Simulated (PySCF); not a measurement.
# H₉NOSi₃: core binding energies at several levels of theory, part 2 of 4

PySCF 2.14.0. Atoms count from 0. The steps go on from the part before.

## 4. Core-electron binding energies: PBE0, X2C

The job: settings as JSON, then the geometry in Å.

```
{"job": {"kind": "xps", "xc": "PBE0"}, "charge": 0, "multiplicity": 1}
N     -1.336577    -1.857327     0.116144
Si    -0.461928    -0.534649    -0.614114
Si    -1.241437     1.644653    -0.152202
Si     1.732585    -0.590126     0.203146
O      2.200674     1.018910     0.205467
H     -1.323329    -1.926957     1.128767
H     -2.270217    -2.058373    -0.228725
H     -0.500029    -0.736379    -2.097755
H     -2.705946     1.758902    -0.458268
H     -1.063600     1.958885     1.301150
H     -0.514122     2.671043    -0.961166
H      2.669836    -1.432734    -0.608963
H      1.738698    -1.160592     1.594055
H      3.066837     1.230088     0.565479
```

Method: delta-SCF UKS PBE0, pcX-2 on the ionised atom, pcseg-1 elsewhere, spin-free X2C.

Log:

```text
ground state, core basis on atom 0 (N), 158 functions
  cycle   1  E = -1005.00001399  |g| = 7.24e-01
  cycle   2  E = -1004.84110614  |g| = 1.15e+00
  cycle   3  E = -1005.10221727  |g| = 6.27e-02
  cycle   4  E = -1005.10279733  |g| = 3.85e-02
  cycle   5  E = -1005.10308085  |g| = 9.14e-03
  cycle   6  E = -1005.10309792  |g| = 8.62e-04
  cycle   7  E = -1005.10309798  |g| = 2.11e-04
  E(ground) = -1005.10225110 Eh
hole in N 1s of atom 0
  cycle   1  E = -989.55418899  |g| = 1.87e+00
  cycle   2  E = -989.22030877  |g| = 1.86e+00
  cycle   3  E = -990.23047692  |g| = 2.69e-01
  cycle   4  E = -990.25421990  |g| = 6.93e-02
  cycle   5  E = -990.25602222  |g| = 3.41e-02
  cycle   6  E = -990.25644969  |g| = 5.60e-03
  cycle   7  E = -990.25646756  |g| = 1.46e-03
  cycle   8  E = -990.25646924  |g| = 4.78e-04
  E(ion) = -990.25566055 Eh   <S^2> = 0.7605   hole on atom = 1.000   binding energy = 403.996 eV
ground state, core basis on atom 1 (Si), 169 functions
  cycle   1  E = -1005.15708991  |g| = 2.08e-01
  cycle   2  E = -1005.15712802  |g| = 2.76e-02
  cycle   3  E = -1005.15709874  |g| = 2.56e-02
  cycle   4  E = -1005.15721864  |g| = 5.89e-03
  cycle   5  E = -1005.15722819  |g| = 6.32e-04
  cycle   6  E = -1005.15722679  |g| = 1.05e-04
  E(ground) = -1005.15660039 Eh
hole in Si 1s of atom 1
  cycle   1  E = -936.29854177  |g| = 4.39e+00
  cycle   2  E = -936.62994970  |g| = 1.95e+00
  cycle   3  E = -937.17650207  |g| = 6.07e-01
  cycle   4  E = -937.36714635  |g| = 2.23e-01
  cycle   5  E = -937.39175891  |g| = 8.11e-02
  cycle   6  E = -937.39482514  |g| = 1.06e-02
  cycle   7  E = -937.39487932  |g| = 2.25e-03
  cycle   8  E = -937.39487967  |g| = 1.04e-03
  cycle   9  E = -937.39488135  |g| = 2.85e-04
  E(ion) = -937.39422818 Eh   <S^2> = 0.7520   hole on atom = 1.000   binding energy = 1843.908 eV
hole in Si 2p of atom 1
  cycle   1  E = -1000.91077908  |g| = 1.23e+00
  cycle   2  E = -1000.88146245  |g| = 1.00e+00
  cycle   3  E = -1001.23438646  |g| = 1.85e-01
  cycle   4  E = -1001.25313125  |g| = 7.82e-02
  cycle   5  E = -1001.25538835  |g| = 3.58e-02
  cycle   6  E = -1001.25604630  |g| = 1.68e-03
  cycle   7  E = -1001.25604720  |g| = 1.27e-03
  cycle   8  E = -1001.25604843  |g| = 4.87e-04
  E(ion) = -1001.25537861 Eh   <S^2> = 0.7530   hole on atom = 1.002   binding energy = 106.158 eV
  2p3/2 = 105.961 eV   2p1/2 = 106.577 eV
ground state, core basis on atom 2 (Si), 169 functions
  cycle   1  E = -1005.15246660  |g| = 2.07e-01
  cycle   2  E = -1005.15251753  |g| = 2.13e-02
  cycle   3  E = -1005.15251209  |g| = 1.68e-02
  cycle   4  E = -1005.15255863  |g| = 5.20e-03
  cycle   5  E = -1005.15256720  |g| = 4.64e-04
  E(ground) = -1005.15183138 Eh
hole in Si 1s of atom 2
  cycle   1  E = -936.31327769  |g| = 4.38e+00
  cycle   2  E = -936.72751356  |g| = 1.89e+00
  cycle   3  E = -937.22580918  |g| = 5.68e-01
  cycle   4  E = -937.35848138  |g| = 3.01e-01
  cycle   5  E = -937.40145558  |g| = 9.15e-02
  cycle   6  E = -937.40545030  |g| = 7.91e-03
  cycle   7  E = -937.40549152  |g| = 3.02e-03
  cycle   8  E = -937.40549662  |g| = 1.10e-03
  cycle   9  E = -937.40549615  |g| = 3.27e-04
  E(ion) = -937.40475300 Eh   <S^2> = 0.7520   hole on atom = 1.000   binding energy = 1843.492 eV
hole in Si 2p of atom 2
  cycle   1  E = -1000.92279218  |g| = 1.22e+00
  cycle   2  E = -1000.95064353  |g| = 9.30e-01
  cycle   3  E = -1001.23588937  |g| = 2.16e-01
  cycle   4  E = -1001.25658287  |g| = 1.10e-01
  cycle   5  E = -1001.26176819  |g| = 2.49e-02
  cycle   6  E = -1001.26213454  |g| = 3.05e-03
  cycle   7  E = -1001.26213817  |g| = 1.64e-03
  cycle   8  E = -1001.26213990  |g| = 6.81e-04
  cycle   9  E = -1001.26214035  |g| = 1.99e-04
  E(ion) = -1001.26138358 Eh   <S^2> = 0.7531   hole on atom = 1.002   binding energy = 105.864 eV
  2p3/2 = 105.656 eV   2p1/2 = 106.271 eV
ground state, core basis on atom 3 (Si), 169 functions
  cycle   1  E = -1005.16032929  |g| = 2.09e-01
  cycle   2  E = -1005.16043570  |g| = 2.81e-02
  cycle   3  E = -1005.16047696  |g| = 1.84e-02
  cycle   4  E = -1005.16053067  |g| = 3.74e-03
  cycle   5  E = -1005.16053345  |g| = 5.54e-04
  cycle   6  E = -1005.16053455  |g| = 7.40e-05
  E(ground) = -1005.16015131 Eh
hole in Si 1s of atom 3
  cycle   1  E = -936.29052116  |g| = 4.38e+00
  cycle   2  E = -936.24561921  |g| = 2.08e+00
  cycle   3  E = -936.94984797  |g| = 8.14e-01
  cycle   4  E = -937.34395796  |g| = 2.53e-01
  cycle   5  E = -937.36700843  |g| = 1.32e-01
  cycle   6  E = -937.37471729  |g| = 1.50e-02
  cycle   7  E = -937.37481563  |g| = 7.32e-03
  cycle   8  E = -937.37483749  |g| = 3.39e-03
  cycle   9  E = -937.37484145  |g| = 3.47e-04
  E(ion) = -937.37446150 Eh   <S^2> = 0.7519   hole on atom = 1.000   binding energy = 1844.543 eV
hole in Si 2p of atom 3
  cycle   1  E = -1000.90291349  |g| = 1.22e+00
  cycle   2  E = -1000.86042958  |g| = 9.96e-01
  cycle   3  E = -1001.20491135  |g| = 2.35e-01
  cycle   4  E = -1001.23174371  |g| = 1.06e-01
  cycle   5  E = -1001.23541488  |g| = 3.77e-02
  cycle   6  E = -1001.23612420  |g| = 4.95e-03
  cycle   7  E = -1001.23613639  |g| = 2.24e-03
  cycle   8  E = -1001.23613825  |g| = 6.75e-04
  cycle   9  E = -1001.23613833  |g| = 1.55e-04
  E(ion) = -1001.23574454 Eh   <S^2> = 0.7524   hole on atom = 1.002   binding energy = 106.789 eV
  2p3/2 = 106.554 eV   2p1/2 = 107.171 eV
ground state, core basis on atom 4 (O), 158 functions
  cycle   1  E = -1005.12037840  |g| = 9.08e-02
  cycle   2  E = -1005.12028128  |g| = 3.55e-02
  cycle   3  E = -1005.12022142  |g| = 4.08e-02
  cycle   4  E = -1005.12050326  |g| = 1.88e-03
  cycle   5  E = -1005.12050376  |g| = 2.67e-04
  E(ground) = -1005.12000527 Eh
hole in O 1s of atom 4
  cycle   1  E = -984.54562731  |g| = 2.23e+00
  cycle   2  E = -982.62646122  |g| = 2.45e+00
  cycle   3  E = -984.95740674  |g| = 8.86e-01
  cycle   4  E = -985.31373318  |g| = 3.24e-01
  cycle   5  E = -985.35470312  |g| = 1.10e-01
  cycle   6  E = -985.35989437  |g| = 2.40e-02
  cycle   7  E = -985.36029535  |g| = 5.07e-03
  cycle   8  E = -985.36030992  |g| = 8.08e-04
  cycle   9  E = -985.36031058  |g| = 3.44e-04
  E(ion) = -985.35988039 Eh   <S^2> = 0.7579   hole on atom = 1.000   binding energy = 537.700 eV
```

It took 70 s on 1 thread of Arm Neoverse V1, shared host; peak memory 0.76 GiB.

The holes in one table. −ε is the ground-state orbital energy:

| hole | stands for | environment | ΔSCF (eV; 2p as the shell's mean) | −ε (eV) | ⟨S²⟩ |
| --- | --- | --- | --- | --- | --- |
| N1s on N0 | N0 | nitrogen bonded to Si, 2 H | 404.00 | 391.2 | 0.760 |
| Si1s on Si1 | Si1 | silicon bonded to N, 2 Si, H | 1843.91 | 1806.7 | 0.752 |
| Si2p on Si1 | Si1 | silicon bonded to N, 2 Si, H | 106.17 | 99.6 | 0.753 |
| Si1s on Si2 | Si2 | silicon bonded to Si, 3 H | 1843.49 | 1806.2 | 0.752 |
| Si2p on Si2 | Si2 | silicon bonded to Si, 3 H | 105.86 | 99.1 | 0.753 |
| Si1s on Si3 | Si3 | silicon bonded to O, Si, 2 H | 1844.54 | 1807.0 | 0.752 |
| Si2p on Si3 | Si3 | silicon bonded to O, Si, 2 H | 106.76 | 99.8 | 0.752 |
| O1s on O4 | O4 | oxygen bonded to Si, H | 537.70 | 523.1 | 0.758 |

With the spin-orbit splitting: Si1 2p3/2 105.96, 2p1/2 106.58 eV; Si2 2p3/2 105.66, 2p1/2 106.27 eV; Si3 2p3/2 106.55, 2p1/2 107.17 eV. The table gives each 2p level as the mean over the whole 2p shell (two parts 2p3/2, one part 2p1/2), which differs a little from the single hole in the log.

## 5. Core holes by ΔSCF: PBE, X2C

Same as in step 4 but for these lines:

```diff
@@ -1,2 +1,2 @@
-{"job": {"kind": "xps", "xc": "PBE0"}, "charge": 0, "multiplicity": 1}
+{"job": {"kind": "xps", "xc": "PBE"}, "charge": 0, "multiplicity": 1}
 N     -1.336577    -1.857327     0.116144
```

With the program's defaults for keys left out, this is: delta-SCF UKS PBE, pcX-2 on the ionised atom, pcseg-1 elsewhere, spin-free X2C.

Log:

```text
ground state, core basis on atom 0 (N), 158 functions
  cycle   1  E = -1004.86455597  |g| = 8.76e-01
  cycle   2  E = -1004.15553391  |g| = 2.01e+00
  cycle   3  E = -1005.01177394  |g| = 1.43e-01
  cycle   4  E = -1005.01465934  |g| = 1.18e-01
  cycle   5  E = -1005.01728749  |g| = 3.02e-02
  cycle   6  E = -1005.01753314  |g| = 4.46e-03
  cycle   7  E = -1005.01753708  |g| = 9.79e-04
  cycle   8  E = -1005.01754104  |g| = 2.40e-04
  E(ground) = -1005.01639160 Eh
hole in N 1s of atom 0
  cycle   1  E = -989.47847792  |g| = 1.88e+00
  cycle   2  E = -985.18592138  |g| = 3.15e+00
  cycle   3  E = -989.64979237  |g| = 1.04e+00
  cycle   4  E = -990.03339189  |g| = 6.22e-01
  cycle   5  E = -990.16627645  |g| = 1.65e-01
  cycle   6  E = -990.18122262  |g| = 4.77e-02
  cycle   7  E = -990.18274890  |g| = 8.44e-03
  cycle   8  E = -990.18278749  |g| = 2.10e-03
  cycle   9  E = -990.18278977  |g| = 7.84e-04
  cycle  10  E = -990.18279125  |g| = 1.90e-04
  E(ion) = -990.18170612 Eh   <S^2> = 0.7586   hole on atom = 1.000   binding energy = 403.672 eV
ground state, core basis on atom 1 (Si), 169 functions
  cycle   1  E = -1005.07151290  |g| = 2.67e-01
  cycle   2  E = -1005.07151173  |g| = 4.17e-02
  cycle   3  E = -1005.07140441  |g| = 3.89e-02
  cycle   4  E = -1005.07168957  |g| = 1.08e-02
  cycle   5  E = -1005.07171771  |g| = 2.80e-03
  cycle   6  E = -1005.07171652  |g| = 2.43e-04
  E(ground) = -1005.07087681 Eh
hole in Si 1s of atom 1
  cycle   1  E = -936.24619323  |g| = 4.42e+00
  cycle   2  E = -934.83615468  |g| = 2.78e+00
  cycle   3  E = -933.55403287  |g| = 1.98e+00
  cycle   4  E = -936.16683272  |g| = 1.33e+00
  cycle   5  E = -937.24303713  |g| = 4.92e-01
  cycle   6  E = -937.29956052  |g| = 3.18e-01
  cycle   7  E = -937.34462854  |g| = 1.21e-01
  cycle   8  E = -937.35084282  |g| = 4.14e-02
  cycle   9  E = -937.35163257  |g| = 1.48e-02
  cycle  10  E = -937.35178158  |g| = 2.98e-03
  cycle  11  E = -937.35178844  |g| = 8.18e-04
  cycle  12  E = -937.35178821  |g| = 2.16e-04
  E(ion) = -937.35092479 Eh   <S^2> = 0.7515   hole on atom = 1.000   binding energy = 1842.754 eV
hole in Si 2p of atom 1
  cycle   1  E = -1000.83448170  |g| = 1.24e+00
  cycle   2  E = -1000.28379703  |g| = 1.44e+00
  cycle   3  E = -1001.10173257  |g| = 3.31e-01
  cycle   4  E = -1001.17225406  |g| = 1.44e-01
  cycle   5  E = -1001.17747591  |g| = 1.04e-01
  cycle   6  E = -1001.18295532  |g| = 5.21e-03
  cycle   7  E = -1001.18296320  |g| = 4.06e-03
  cycle   8  E = -1001.18297018  |g| = 1.36e-03
  cycle   9  E = -1001.18297072  |g| = 2.71e-04
  E(ion) = -1001.18208847 Eh   <S^2> = 0.7519   hole on atom = 1.002   binding energy = 105.819 eV
  2p3/2 = 105.622 eV   2p1/2 = 106.246 eV
ground state, core basis on atom 2 (Si), 169 functions
  cycle   1  E = -1005.06752570  |g| = 2.66e-01
  cycle   2  E = -1005.06751243  |g| = 3.91e-02
  cycle   3  E = -1005.06726955  |g| = 4.39e-02
  cycle   4  E = -1005.06766227  |g| = 1.58e-02
  cycle   5  E = -1005.06771781  |g| = 2.45e-03
  cycle   6  E = -1005.06771834  |g| = 3.85e-04
  E(ground) = -1005.06671638 Eh
hole in Si 1s of atom 2
  cycle   1  E = -936.26123672  |g| = 4.42e+00
  cycle   2  E = -934.25749878  |g| = 2.92e+00
  cycle   3  E = -928.10250618  |g| = 2.44e+00
  cycle   4  E = -932.57598928  |g| = 1.79e+00
  cycle   5  E = -937.23843268  |g| = 4.71e-01
  cycle   6  E = -937.21202077  |g| = 5.73e-01
  cycle   7  E = -937.35756058  |g| = 9.70e-02
  cycle   8  E = -937.35944978  |g| = 7.24e-02
  cycle   9  E = -937.36254734  |g| = 1.88e-02
  cycle  10  E = -937.36271212  |g| = 4.73e-03
  cycle  11  E = -937.36272631  |g| = 1.18e-03
  cycle  12  E = -937.36272757  |g| = 3.16e-04
  E(ion) = -937.36171906 Eh   <S^2> = 0.7515   hole on atom = 1.000   binding energy = 1842.347 eV
hole in Si 2p of atom 2
  cycle   1  E = -1000.84679886  |g| = 1.23e+00
  cycle   2  E = -1000.15512203  |g| = 1.49e+00
  cycle   3  E = -1000.99949190  |g| = 5.76e-01
  cycle   4  E = -1001.16730795  |g| = 2.24e-01
  cycle   5  E = -1001.18345182  |g| = 9.46e-02
  cycle   6  E = -1001.18910998  |g| = 2.17e-02
  cycle   7  E = -1001.18932244  |g| = 8.61e-03
  cycle   8  E = -1001.18935096  |g| = 2.51e-03
  cycle   9  E = -1001.18935417  |g| = 4.98e-04
  E(ion) = -1001.18832655 Eh   <S^2> = 0.7519   hole on atom = 1.002   binding energy = 105.536 eV
  2p3/2 = 105.325 eV   2p1/2 = 105.948 eV
ground state, core basis on atom 3 (Si), 169 functions
  cycle   1  E = -1005.07474175  |g| = 2.68e-01
  cycle   2  E = -1005.07475396  |g| = 4.85e-02
  cycle   3  E = -1005.07470462  |g| = 4.23e-02
  cycle   4  E = -1005.07504997  |g| = 1.30e-02
  cycle   5  E = -1005.07508806  |g| = 2.29e-03
  cycle   6  E = -1005.07508780  |g| = 3.03e-04
  E(ground) = -1005.07453571 Eh
hole in Si 1s of atom 3
  cycle   1  E = -936.23919785  |g| = 4.42e+00
  cycle   2  E = -934.32729529  |g| = 2.79e+00
  cycle   3  E = -927.16987282  |g| = 3.06e+00
  cycle   4  E = -936.75551981  |g| = 1.13e+00
  cycle   5  E = -937.17748982  |g| = 6.32e-01
  cycle   6  E = -937.32521873  |g| = 1.18e-01
  cycle   7  E = -937.33124295  |g| = 6.64e-02
  cycle   8  E = -937.33317018  |g| = 1.96e-02
  cycle   9  E = -937.33339698  |g| = 5.14e-03
  cycle  10  E = -937.33341616  |g| = 8.91e-04
  cycle  11  E = -937.33341639  |g| = 2.99e-04
  E(ion) = -937.33287212 Eh   <S^2> = 0.7514   hole on atom = 1.000   binding energy = 1843.345 eV
hole in Si 2p of atom 3
  cycle   1  E = -1000.82722621  |g| = 1.23e+00
  cycle   2  E = -999.00018817  |g| = 1.82e+00
  cycle   3  E = -1000.75840621  |g| = 8.49e-01
  cycle   4  E = -1001.13948646  |g| = 1.76e-01
  cycle   5  E = -1001.14827992  |g| = 1.76e-01
  cycle   6  E = -1001.16221818  |g| = 6.50e-02
  cycle   7  E = -1001.16381724  |g| = 1.95e-02
  cycle   8  E = -1001.16400804  |g| = 3.82e-03
  cycle   9  E = -1001.16401781  |g| = 1.01e-03
  cycle  10  E = -1001.16401852  |g| = 3.25e-04
  E(ion) = -1001.16345250 Eh   <S^2> = 0.7515   hole on atom = 1.002   binding energy = 106.426 eV
  2p3/2 = 106.182 eV   2p1/2 = 106.807 eV
ground state, core basis on atom 4 (O), 158 functions
  cycle   1  E = -1005.03433620  |g| = 1.14e-01
  cycle   2  E = -1005.03382520  |g| = 6.14e-02
  cycle   3  E = -1005.03331913  |g| = 8.29e-02
  cycle   4  E = -1005.03453941  |g| = 6.56e-03
  cycle   5  E = -1005.03455380  |g| = 9.97e-04
  cycle   6  E = -1005.03455206  |g| = 4.13e-04
  E(ground) = -1005.03380627 Eh
hole in O 1s of atom 4
  cycle   1  E = -984.46792825  |g| = 2.24e+00
  cycle   2  E = -981.76474645  |g| = 2.84e+00
  cycle   3  E = -984.67640645  |g| = 1.07e+00
  cycle   4  E = -985.15675600  |g| = 5.28e-01
  cycle   5  E = -985.26681282  |g| = 1.92e-01
  cycle   6  E = -985.28235298  |g| = 5.77e-02
  cycle   7  E = -985.28486632  |g| = 8.86e-03
  cycle   8  E = -985.28491393  |g| = 1.80e-03
  cycle   9  E = -985.28491458  |g| = 6.14e-04
  cycle  10  E = -985.28491454  |g| = 1.68e-04
  E(ion) = -985.28429956 Eh   <S^2> = 0.7564   hole on atom = 1.000   binding energy = 537.411 eV
```

Wall time 35 s (1 thread of Arm Neoverse V1, shared host); peak memory 0.67 GiB.

The holes in one table. −ε is the ground-state orbital energy:

| hole | stands for | environment | ΔSCF (eV; 2p as the shell's mean) | −ε (eV) | ⟨S²⟩ |
| --- | --- | --- | --- | --- | --- |
| N1s on N0 | N0 | nitrogen bonded to Si, 2 H | 403.67 | 380.4 | 0.759 |
| Si1s on Si1 | Si1 | silicon bonded to N, 2 Si, H | 1842.75 | 1783.5 | 0.751 |
| Si2p on Si1 | Si1 | silicon bonded to N, 2 Si, H | 105.83 | 94.1 | 0.752 |
| Si1s on Si2 | Si2 | silicon bonded to Si, 3 H | 1842.35 | 1783.0 | 0.752 |
| Si2p on Si2 | Si2 | silicon bonded to Si, 3 H | 105.53 | 93.6 | 0.752 |
| Si1s on Si3 | Si3 | silicon bonded to O, Si, 2 H | 1843.34 | 1783.8 | 0.751 |
| Si2p on Si3 | Si3 | silicon bonded to O, Si, 2 H | 106.39 | 94.3 | 0.752 |
| O1s on O4 | O4 | oxygen bonded to Si, H | 537.41 | 510.6 | 0.756 |

With the spin-orbit splitting: Si1 2p3/2 105.62, 2p1/2 106.25 eV; Si2 2p3/2 105.32, 2p1/2 105.95 eV; Si3 2p3/2 106.18, 2p1/2 106.81 eV. The table gives each 2p level as the mean over the whole 2p shell (two parts 2p3/2, one part 2p1/2), which differs a little from the single hole in the log.

(Part 2 of 4 ends here.)
